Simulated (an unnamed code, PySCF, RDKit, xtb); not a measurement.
# GaN2H5O: ranking a sample of isomers, part 2 of 2

A sample of isomers of GaN2H5O is drawn. Aim: find which of them has the lowest free energy at 298.15 K, then its properties. The sample is small against all isomers, and the most stable one of this formula need not be in it. One structure proposed beforehand is put among the starts (marked given), to see whether the search confirms or beats it.

xtb, the unnamed code and PySCF; isolated molecules. The steps go on from the part before.

## Step 12: c813d at CCSD(T)/def2-SVP

input.yaml reads:

```yaml
crystal:
  periodic: [false, false, false]
  atoms:
    - symbol: Ga
      position_ang: [0.871998, 0.129188, -0.462619]
    - symbol: "N"
      position_ang: [0.848502, -2.565801, -1.204370]
    - symbol: N
      position_ang: [0.080443, -1.428247, -0.944863]
    - symbol: O
      position_ang: [-0.348122, 1.413227, -0.194459]
    - symbol: H
      position_ang: [0.704482, -2.896162, -2.158824]
    - symbol: H
      position_ang: [0.595727, -3.330260, -0.577816]
    - symbol: H
      position_ang: [-0.928765, -1.523979, -1.040544]
    - symbol: H
      position_ang: [2.401882, 0.341314, -0.299643]
    - symbol: H
      position_ang: [0.020695, 2.262485, 0.063839]
basis:
  gaussian:
    orbitals: def2-SVP
correlation:
  method: ccsd_t
  frozen_orbitals: {H: 0, "N": 1, O: 1, Ga: 9}
```

On the command line:

```
$ dft run input.yaml --threads 2 --pin off --max-ram 5220MiB --events-out events.jsonl --progress --plain --runs-dir runs
```

Standard output (excerpt; [...] marks lines left out):

```text
Warning: RAYON_NUM_THREADS=2 ignored (pool sized by the plan → 2); use --threads N
Functional definition: HF
  name "HF"
[...]
996 factors; integrals over basis functions are off by at most 1.3e-3 eV
[...]
mean field -57403.04651522 eV, -2109.5230502520 hartree, gradient 1.3e-6 eV, S^2 0.000000; 0 other end points of the search recorded, 0 dependent functions left out
12 core orbitals not correlated: weight in the atoms' cores, before any rotation towards them, 1.000 or more for the frozen orbitals, at most 0.000 for the correlated occupied ones
reference -57403.04651522 eV, -2109.5230502520 hartree; 17, 17 occupied and 70, 70 virtual orbitals, 996 factors
second order -20.31675387 eV of doubles, -0.00000000 eV of singles
cycle   1  -20.09489622 eV  change    2.2e-1 eV  update   1.1e-1
[...]
cycle   9  -20.80371917 eV  change   -1.3e-5 eV  update   3.4e-5
perturbative correction -0.57124674 eV, -0.0209929306 hartree
Total energy: -57424.42148114 eV, -2110.3085657610 hartree
```

It took 7.5 s on 2 threads of Intel Xeon Platinum 8259CL at 2.50GHz (Skylake/Cascade Lake), shared host.

## Step 13: The ranking

Energies in kcal/mol from c733a; G adds the thermal terms to the CCSD(T)/def2-SVP + MP2/def2-TZVPP - MP2/def2-SVP energy. The columns left of the relaxed level are at the tight-binding geometries.

| label | SMILES | spin | GFN2-xTB | HF/STO-3G | r2SCAN-D4/def2-SVP | PBE0-D4/def2-SVP | HF/def2-SVP | MP2/def2-SVP | CCSD(T)/def2-SVP + MP2/def2-TZVPP - MP2/def2-SVP | G | share at equilibrium | T1 |
| --- | --- | --- | --- | --- | --- | --- | --- | --- | --- | --- | --- | --- |
| c733a | [NH2][Ga]([NH2])[OH] | singlet | 0.0 | 0.0 | 0.0 | 0.0 | 0.0 | 0.0 | 0.0 | 0.0 | 100.0 % | 0.013 |
| c813d | N[NH][GaH][OH] | singlet | 30.7 | 39.1 | 48.6 | 42.7 | 46.5 | 48.0 | 50.7 | 51.8 | < 0.1 % | 0.014 |

Lowest found: c733a, `[NH2][Ga]([NH2])[OH]`, a singlet of point group C1. Bond lengths: Ga1–N2 1.809 Å, Ga1–N3 1.816 Å, Ga1–O4 1.788 Å, N2–H5 1.013 Å, N2–H6 1.012 Å, N3–H7 1.012 Å, N3–H8 1.013 Å, O4–H9 0.961 Å. Angles: N2–Ga1–N3 123.4°, N2–Ga1–O4 115.4°, N3–Ga1–O4 121.2°, Ga1–N2–H5 119.8°, Ga1–N2–H6 122.4°, Ga1–N3–H7 121.9°, Ga1–N3–H8 121.3°, Ga1–O4–H9 114.6°, H5–N2–H6 111.2°, H7–N3–H8 110.7°.

```xyz
9

Ga    0.2436    0.0047    0.0426
N     0.0374    1.5603   -0.8575
N    -1.1310   -1.1201    0.4224
O     1.9154   -0.3719    0.5510
H     0.7856    2.2424   -0.8621
H    -0.8642    2.0042   -0.9744
H    -0.9747   -2.0769    0.7137
H    -2.0278   -1.0285   -0.0386
H     2.0156   -1.2141    1.0028
```

## Step 14: Density, orbitals and dipole (PBE0/def2-TZVPD)

input.yaml reads:

```yaml
crystal:
  periodic: [false, false, false]
  atoms:
    - {symbol: Ga, position_ang: [0.243557, 0.004689, 0.042639]}
    - {symbol: "N", position_ang: [0.037387, 1.560262, -0.857549]}
    - {symbol: "N", position_ang: [-1.130973, -1.120111, 0.422447]}
    - {symbol: O, position_ang: [1.915440, -0.371949, 0.551036]}
    - {symbol: H, position_ang: [0.785618, 2.242398, -0.862064]}
    - {symbol: H, position_ang: [-0.864157, 2.004199, -0.974375]}
    - {symbol: H, position_ang: [-0.974664, -2.076851, 0.713684]}
    - {symbol: H, position_ang: [-2.027830, -1.028538, -0.038621]}
    - {symbol: H, position_ang: [2.015622, -1.214109, 1.002802]}
basis:
  gaussian:
    orbitals: def2-TZVPD
output: {forces: true, orbitals: {seedname: orbitals}}
hamiltonian:
  xc: pbe0
```

On the command line:

```
$ dft run input.yaml --threads 2 --pin off --max-ram 5220MiB --events-out events.jsonl --progress --plain --runs-dir runs
```

Standard output (excerpt; [...] marks lines left out):

```text
Warning: RAYON_NUM_THREADS=2 ignored (pool sized by the plan → 2); use --threads N
[... 2 set-up lines as earlier in the session ...]
[...]
1221 factors; their error is unknown
[...]
mean field -57478.31032468 eV, -2112.2889442340 hartree, gradient 5.9e-5 eV, S^2 0.000000; 0 other end points of the search recorded, 0 dependent functions left out
[...]
reference -57478.31036657 eV, -2112.2889457735 hartree; 29, 29 occupied and 184, 184 virtual orbitals, 1221 factors
[...]
Atom 4 at     0.785618     2.242398    -0.862064 Å, force    -0.208809    -0.162363     0.000961 eV/Å
Atom 5 at    -0.864157     2.004199    -0.974375 Å, force     0.242161    -0.112019     0.037037 eV/Å
Atom 6 at    -0.974664    -2.076851     0.713684 Å, force    -0.040217     0.250624    -0.085601 eV/Å
Atom 7 at    -2.027830    -1.028538    -0.038621 Å, force     0.233719    -0.038451     0.121541 eV/Å
Atom 8 at     2.015622    -1.214109     1.002802 Å, force     0.002253     0.116801    -0.060829 eV/Å
Dipole moment:    -0.354005    -0.151113     0.014447 e Å
```

Wall time 7.5 s (2 threads of Intel Xeon Platinum 8259CL at 2.50GHz (Skylake/Cascade Lake), shared host); peak memory 0.57 GiB.

## Step 15: Frequencies after a tight-binding relaxation (GFN2-xTB)

start.xyz reads:

```xyz
9
c733a
Ga     0.243557     0.004689     0.042639
N      0.037387     1.560262    -0.857549
N     -1.130973    -1.120111     0.422447
O      1.915440    -0.371949     0.551036
H      0.785618     2.242398    -0.862064
H     -0.864157     2.004199    -0.974375
H     -0.974664    -2.076851     0.713684
H     -2.027830    -1.028538    -0.038621
H      2.015622    -1.214109     1.002802
```

On the command line:

```
$ xtb start.xyz --gfn 2 --ohess tight
```

Standard output (excerpt; [...] marks lines left out):

```text
[...]
         ::                     SUMMARY                     ::
         :::::::::::::::::::::::::::::::::::::::::::::::::::::
         :: total energy             -13.691045044929 Eh    ::
         :: gradient norm              0.000261839464 Eh/a0 ::
         :: HOMO-LUMO gap              3.932624060741 eV    ::
         ::.................................................::
         :: SCC energy               -13.799339446945 Eh    ::
         :: -> isotropic ES            0.067455425439 Eh    ::
         :: -> anisotropic ES         -0.000966022933 Eh    ::
         :: -> anisotropic XC          0.004388243608 Eh    ::
         :: -> dispersion             -0.003690912553 Eh    ::
         :: repulsion energy           0.108294402017 Eh    ::
         :: add. restraining           0.000000000000 Eh    ::
         :: total charge               0.000000000000 e     ::
         :::::::::::::::::::::::::::::::::::::::::::::::::::::
[...]
          | TOTAL ENERGY              -13.691045044929 Eh   |
          | TOTAL ENTHALPY            -13.623868914325 Eh   |
          | TOTAL FREE ENERGY         -13.663856162797 Eh   |
          | GRADIENT NORM               0.000261867267 Eh/α |
[...]
```

## Step 16: Electronic excitations (TD-PBE0/def2-SVPD)

An in-house driver calls PySCF's response routines at TD-PBE0/def2-SVPD; it has no typed input.

Standard output:

```text
coarse grid: 35200 points
cycle   1  E = -2111.6572345006  dE = -2.511e-01  |g| = 9.923e-01  |ddm| = 4.038e+00
cycle   2  E = -2111.3001927071  dE =  3.570e-01  |g| = 1.674e+00  |ddm| = 3.046e+00
cycle   3  E = -2111.8306627043  dE = -5.305e-01  |g| = 1.812e-01  |ddm| = 1.857e+00
cycle   4  E = -2111.8365612380  dE = -5.899e-03  |g| = 6.432e-02  |ddm| = 2.380e-01
cycle   5  E = -2111.8373722823  dE = -8.110e-04  |g| = 9.528e-03  |ddm| = 7.432e-02
cycle   6  E = -2111.8373900004  dE = -1.772e-05  |g| = 2.549e-03  |ddm| = 1.056e-02
cycle   7  E = -2111.8373909413  dE = -9.409e-07  |g| = 9.822e-04  |ddm| = 3.870e-03
final grid: 73344 points
cycle   8  E = -2111.8374058533  dE =  1.950e-07  |g| = 1.449e-03  |ddm| = 4.256e-03
cycle   9  E = -2111.8374052402  dE =  6.131e-07  |g| = 2.254e-03  |ddm| = 3.701e-03
cycle  10  E = -2111.8374062520  dE = -1.012e-06  |g| = 1.723e-04  |ddm| = 2.194e-03
cycle  11  E = -2111.8374062569  dE = -4.864e-09  |g| = 1.590e-05  |ddm| = 2.044e-04
cycle  12  E = -2111.8374062569  dE = -4.275e-11  |g| = 5.595e-06  |ddm| = 2.064e-05
converged SCF energy = -2111.8374062569

Static polarisability (au): isotropic 48.221, principal 40.606 50.000 54.057

Singlet excitations
state   eV       nm        f      main configurations
  1   5.2912    234.3   0.00172   H->L 0.97
  2   5.7908    214.1   0.04042   H-1->L 0.96
  3   6.9425    178.6   0.06067   H->L+2 0.59, H-2->L 0.24, H->L+1 0.09
  4   7.0058    177.0   0.04982   H-2->L 0.53, H->L+1 0.25, H->L+2 0.10
  5   7.1650    173.0   0.10437   H->L+1 0.52, H->L+2 0.21
  6   7.3445    168.8   0.04928   H->L+3 0.58, H-3->L 0.08
  7   7.3922    167.7   0.02033   H-3->L 0.48, H-1->L+1 0.25, H->L+3 0.18
  8   7.4512    166.4   0.00475   H-1->L+2 0.58, H-1->L+1 0.14, H->L+4 0.11

Triplet excitations (Tamm-Dancoff, eV): 4.9815 5.3952 6.1398
```

The roots found:

| excited state | energy (eV) | strength |
| --- | --- | --- |
| 1 | 5.291 | 0.0017 |
| 2 | 5.791 | 0.0404 |
| 3 | 6.942 | 0.0607 |
| 4 | 7.006 | 0.0498 |
| 5 | 7.165 | 0.1044 |
| 6 | 7.345 | 0.0493 |
| 7 | 7.392 | 0.0203 |
| 8 | 7.451 | 0.0047 |

## Step 17: NMR shieldings (GIAO PBE0/pcSseg-1)

An in-house driver calls PySCF's response routines at GIAO PBE0/pcSseg-1; it has no typed input.

Standard output:

```text
coarse grid: 35200 points
cycle   1  E = -2111.7525569548  dE = -2.543e-01  |g| = 1.327e+00  |ddm| = 2.926e+00
cycle   2  E = -2111.3718584637  dE =  3.807e-01  |g| = 1.963e+00  |ddm| = 1.694e+00
cycle   3  E = -2111.9685057328  dE = -5.966e-01  |g| = 2.437e-01  |ddm| = 1.219e+00
cycle   4  E = -2111.9780545976  dE = -9.549e-03  |g| = 1.003e-01  |ddm| = 1.815e-01
cycle   5  E = -2111.9796870224  dE = -1.632e-03  |g| = 1.672e-02  |ddm| = 6.319e-02
cycle   6  E = -2111.9797467271  dE = -5.970e-05  |g| = 3.843e-03  |ddm| = 1.361e-02
cycle   7  E = -2111.9797489467  dE = -2.220e-06  |g| = 1.332e-03  |ddm| = 2.802e-03
final grid: 73344 points
cycle   8  E = -2111.9797551898  dE =  2.044e-07  |g| = 1.825e-03  |ddm| = 1.956e-03
cycle   9  E = -2111.9797545684  dE =  6.213e-07  |g| = 2.636e-03  |ddm| = 2.440e-03
cycle  10  E = -2111.9797557094  dE = -1.141e-06  |g| = 2.371e-04  |ddm| = 1.453e-03
cycle  11  E = -2111.9797557186  dE = -9.167e-09  |g| = 2.584e-05  |ddm| = 1.452e-04
cycle  12  E = -2111.9797557187  dE = -1.078e-10  |g| = 5.810e-06  |ddm| = 2.030e-05
converged SCF energy = -2111.9797557187

GIAO shielding tensors (ppm)
atom      isotropic    diamagn.    paramagn.     s11        s22        s33       span
  0 Ga    1370.571    2642.956   -1272.385   1177.743   1390.069   1543.900    366.157
  1 N      260.051     318.670     -58.619    234.362    261.507    284.284     49.922
  2 N      256.934     319.258     -62.324    230.545    256.956    283.301     52.756
  3 O      313.144     392.103     -78.959    280.102    329.032    330.298     50.195
  4 H       30.792      30.284       0.508     22.622     26.224     43.530     20.907
  5 H       31.068      31.223      -0.155     23.105     26.628     43.470     20.365
  6 H       31.123      31.193      -0.070     23.344     26.356     43.670     20.326
  7 H       30.936      31.490      -0.554     22.876     26.614     43.318     20.442
  8 H       30.548      31.962      -1.413     21.785     25.408     44.453     22.668
```

Isotropic shieldings (absolute, not shifts):

| atoms | shielding (ppm) |
| --- | --- |
| Ga1 | 1370.6 |
| N2 | 260.1 |
| N3 | 256.9 |
| O4 | 313.1 |
| H5 | 30.79 |
| H6 | 31.07 |
| H7 | 31.12 |
| H8 | 30.94 |
| H9 | 30.55 |

## Step 18: The cation at the same geometry (PBE0/def2-TZVPD)

Changes to input.yaml since step 14:

```diff
@@ -5,3 +5,3 @@
     - {symbol: "N", position_ang: [0.037387, 1.560262, -0.857549]}
-    - {symbol: "N", position_ang: [-1.130973, -1.120111, 0.422447]}
+    - {symbol: N, position_ang: [-1.130973, -1.120111, 0.422447]}
     - {symbol: O, position_ang: [1.915440, -0.371949, 0.551036]}
@@ -15,3 +15,6 @@
     orbitals: def2-TZVPD
-output: {forces: true, orbitals: {seedname: orbitals}}
+total_charge: 1
+magnetization:
+  spin_polarized: true
+  initial_magnetization: 1
 hamiltonian:
```

On the command line:

```
$ dft run input.yaml --threads 2 --pin off --max-ram 5220MiB --events-out events.jsonl --progress --plain --runs-dir runs
```

Standard output (excerpt; [...] marks lines left out):

```text
Warning: RAYON_NUM_THREADS=2 ignored (pool sized by the plan → 2); use --threads N
[... 2 set-up lines as earlier in the session ...]
[...]
1221 factors; their error is unknown
[...]
mean field -57469.12960702 eV, -2111.9515590828 hartree, gradient 6.4e-6 eV, S^2 0.773090; 2 other end points of the search recorded, 0 dependent functions left out
reference -57469.12964542 eV, -2111.9515604939 hartree; 29, 28 occupied and 184, 185 virtual orbitals, 1221 factors
Total energy: -57469.12964542 eV, -2111.9515604939 hartree
```

Run time: 13 s. Hardware: 2 threads of Intel Xeon Platinum 8259CL at 2.50GHz (Skylake/Cascade Lake), shared host; peak memory 0.72 GiB.

Difference from the parent: 9.18 eV.

## Step 19: The anion at the same geometry (PBE0/def2-TZVPD)

Changes to input.yaml since step 18:

```diff
@@ -4,3 +4,3 @@
     - {symbol: Ga, position_ang: [0.243557, 0.004689, 0.042639]}
-    - {symbol: "N", position_ang: [0.037387, 1.560262, -0.857549]}
+    - {symbol: N, position_ang: [0.037387, 1.560262, -0.857549]}
     - {symbol: N, position_ang: [-1.130973, -1.120111, 0.422447]}
@@ -15,3 +15,3 @@
     orbitals: def2-TZVPD
-total_charge: 1
+total_charge: -1
 magnetization:
@@ -20,2 +20,4 @@
 hamiltonian:
-  xc: pbe0
+  xc: {name: PBE0}
+scf:
+  lower_state_search: off
```

On the command line:

```
$ dft run input.yaml --threads 2 --pin off --max-ram 5220MiB --events-out events.jsonl --progress --plain --runs-dir runs
```

Standard output (excerpt; [...] marks lines left out):

```text
Warning: RAYON_NUM_THREADS=2 ignored (pool sized by the plan → 2); use --threads N
[... 2 set-up lines as earlier in the session ...]
[...]
1221 factors; their error is unknown
[...]
mean field -57477.92121841 eV, -2112.2746448423 hartree, gradient 7.1e-6 eV, S^2 0.750511; 0 other end points of the search recorded, 0 dependent functions left out
reference -57477.92125323 eV, -2112.2746461219 hartree; 30, 29 occupied and 183, 184 virtual orbitals, 1221 factors
Total energy: -57477.92125323 eV, -2112.2746461219 hartree
Checks for a lower state left out: stability, starts, cluster_reference, orbital_swaps, neighbouring_geometries, increment
```

Run time: 7.2 s. Hardware: 2 threads of Intel Xeon Platinum 8259CL at 2.50GHz (Skylake/Cascade Lake), shared host; peak memory 0.65 GiB.

Parent less the species with the added electron: -0.39 eV. The extra electron isn't bound at this geometry, so the number measures the basis, not the molecule.

## Step 20: The triplet at the same geometry (PBE0/def2-TZVPD)

input.yaml reads:

```yaml
crystal:
  periodic: [false, false, false]
  atoms:
    - symbol: Ga
      position_ang: [0.243557, 0.004689, 0.042639]
    - symbol: "N"
      position_ang: [0.037387, 1.560262, -0.857549]
    - symbol: N
      position_ang: [-1.130973, -1.120111, 0.422447]
    - symbol: O
      position_ang: [1.915440, -0.371949, 0.551036]
    - symbol: H
      position_ang: [0.785618, 2.242398, -0.862064]
    - symbol: H
      position_ang: [-0.864157, 2.004199, -0.974375]
    - symbol: H
      position_ang: [-0.974664, -2.076851, 0.713684]
    - symbol: H
      position_ang: [-2.027830, -1.028538, -0.038621]
    - symbol: H
      position_ang: [2.015622, -1.214109, 1.002802]
basis:
  gaussian: {orbitals: def2-TZVPD}
magnetization: {spin_polarized: true, initial_magnetization: 2}
hamiltonian: {xc: {name: PBE0}}
```

On the command line:

```
$ dft run input.yaml --threads 2 --pin off --max-ram 5220MiB --events-out events.jsonl --progress --plain --runs-dir runs
```

Standard output (excerpt; [...] marks lines left out):

```text
Warning: RAYON_NUM_THREADS=2 ignored (pool sized by the plan → 2); use --threads N
[... 2 set-up lines as earlier in the session ...]
[...]
1221 factors; their error is unknown
[...]
mean field -57473.37422255 eV, -2112.1075458264 hartree, gradient 2.8e-6 eV, S^2 2.019079; 4 other end points of the search recorded, 0 dependent functions left out
reference -57473.37427053 eV, -2112.1075475897 hartree; 30, 28 occupied and 183, 185 virtual orbitals, 1221 factors
Total energy: -57473.37427053 eV, -2112.1075475897 hartree
```

It took 29 s on 2 threads of Intel Xeon Platinum 8259CL at 2.50GHz (Skylake/Cascade Lake), shared host; peak memory 1.1 GiB.

It lies 4.94 eV above the singlet.

## Step 21: Results

What follows sums up all 2 parts.

```
                                                   quantity                                                                               value
                                     lowest structure found                                                   [NH2][Ga]([NH2])[OH], singlet, C1
                                              next finalist                                  N[NH][GaH][OH], singlet, 51.8 kcal/mol higher in G
                  share at equilibrium, among the finalists                                                                             100.0 %
                                                     funnel  30 starts, 16 minima at GFN2-xTB, 6 screening runs, 1 rescued, 3 relaxed, 2 ranked
harmonic wavenumbers, lowest and highest (PBE0-D4/def2-SVP)                                                                   160 and 3934 cm⁻¹
                        rotational constants, same geometry                                                        0.2013, 0.1868, 0.09709 cm⁻¹
                            dipole moment (PBE0/def2-TZVPD)                                                                              1.85 D
                              HOMO energy (PBE0/def2-TZVPD)                                                                            -7.12 eV
                              LUMO energy (PBE0/def2-TZVPD)                                                                            -0.70 eV
                            HOMO–LUMO gap (PBE0/def2-TZVPD)                                                                             6.42 eV
                      lowest excitation (TD-PBE0/def2-SVPD)                                                                 5.29 eV (f = 0.002)
               strongest of the states computed, same level                                                                 7.17 eV (f = 0.104)
        lowest triplet excitation, same level, Tamm-Dancoff                                                                             4.98 eV
                                 vertical ionisation energy                                                                             9.18 eV
                                 vertical electron affinity                                  -0.39 eV (unbound: the value depends on the basis)
                              vertical triplet less singlet                                                                            +4.94 eV
```

**Reading.** The lowest structure found is `[NH2][Ga]([NH2])[OH]`. Among the finalists first place is clear (51.8 kcal/mol); structures outside the list aren't covered. GFN2-xTB, HF/STO-3G, r2SCAN-D4/def2-SVP, PBE0-D4/def2-SVP, HF/def2-SVP and MP2/def2-SVP already put its bonding pattern lowest among the structures in one piece. The structure proposed beforehand is the winner. The search is not exhaustive (a finite list of starts, one conformer a finalist), so a lower isomer can't be ruled out. Only 8 drawn patterns were tried, so whole families of isomers are missing, and the result ranks this sample alone.
